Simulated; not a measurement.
# SrCrO3: the cost of one run

Method: DFT PBE, scalar-relativistic, plane waves, PAW.

**1. The structure to begin with**

It takes space group Pm-3m (No. 221, cubic). Conventional cell: a = 3.844 Å, b = 3.844 Å, c = 3.844 Å, α = 90.00°, β = 90.00°, γ = 90.00°. Around Sr (site symmetry m-3m) lie 12 O at 2.72 Å. Cr (site symmetry m-3m) is surrounded by 6 O at 1.92 Å. O (site symmetry 4/mmm) is surrounded by 2 Cr at 1.92 Å and 4 Sr at 2.72 Å.

Structure file:

```
CELL_PARAMETERS angstrom
3.84354 0.00000 0.00000
0.00000 3.84354 0.00000
0.00000 0.00000 3.84354
ATOMIC_POSITIONS crystal
Sr 0.50000 0.50000 0.50000
Cr 0.00000 0.00000 0.00000
O 0.50000 0.00000 0.00000
O 0.00000 0.50000 0.00000
O 0.00000 0.00000 0.50000
```

An earlier run at PBE left this cell at 11.356 Å³/atom and 0.00 GPa (8×8×8 mesh).

**2. Ferromagnetic, larger cell**

input.yaml

```yaml
crystal:
  lattice:
    - [0.0, 3.8435420539, 3.8435420539]
    - [3.8435420539, 0.0, 3.8435420539]
    - [3.8435420539, 3.8435420539, 0.0]
  atoms:
    - { symbol: Sr, position: [0.25, 0.25, 0.25] }
    - { symbol: Cr, position: [0.0, 0.0, 0.0], spin: 2.0 }
    - { symbol: O, position: [-0.25, 0.25, 0.25] }
    - { symbol: O, position: [0.25, -0.25, 0.25] }
    - { symbol: O, position: [0.25, 0.25, -0.25] }
    - { symbol: Sr, position: [0.75, 0.75, 0.75] }
    - { symbol: Cr, position: [0.5, 0.5, 0.5], spin: 2.0 }
    - { symbol: O, position: [0.25, 0.75, 0.75] }
    - { symbol: O, position: [0.75, 0.25, 0.75] }
    - { symbol: O, position: [0.75, 0.75, 0.25] }
basis:
  ecutwfc: 420
  ecutrho_ratio: 4
kpoints:
  mp_grid: { grid: [6, 6, 6] }
hamiltonian:
  xc: pbe
scf:
  occupations: { method: gaussian, width: 0.05 }
  lower_state_search: "off"
output:
  forces: true
  stress: true
  eigenvalues: true
  populations: true
magnetization:
  spin_polarized: true
```

The run is started by

```console
$ dft run input.yaml --threads 4 --pin off --max-ram 10240MiB --backend cpu --events-out ev --progress --plain --runs-dir out
```

**Question.** How long does this run take on 4 threads of Intel Xeon at 2.50GHz (Skylake/Cascade Lake), shared host, and how much memory does it need?

About 26 s, with a peak of 0.59 GiB.
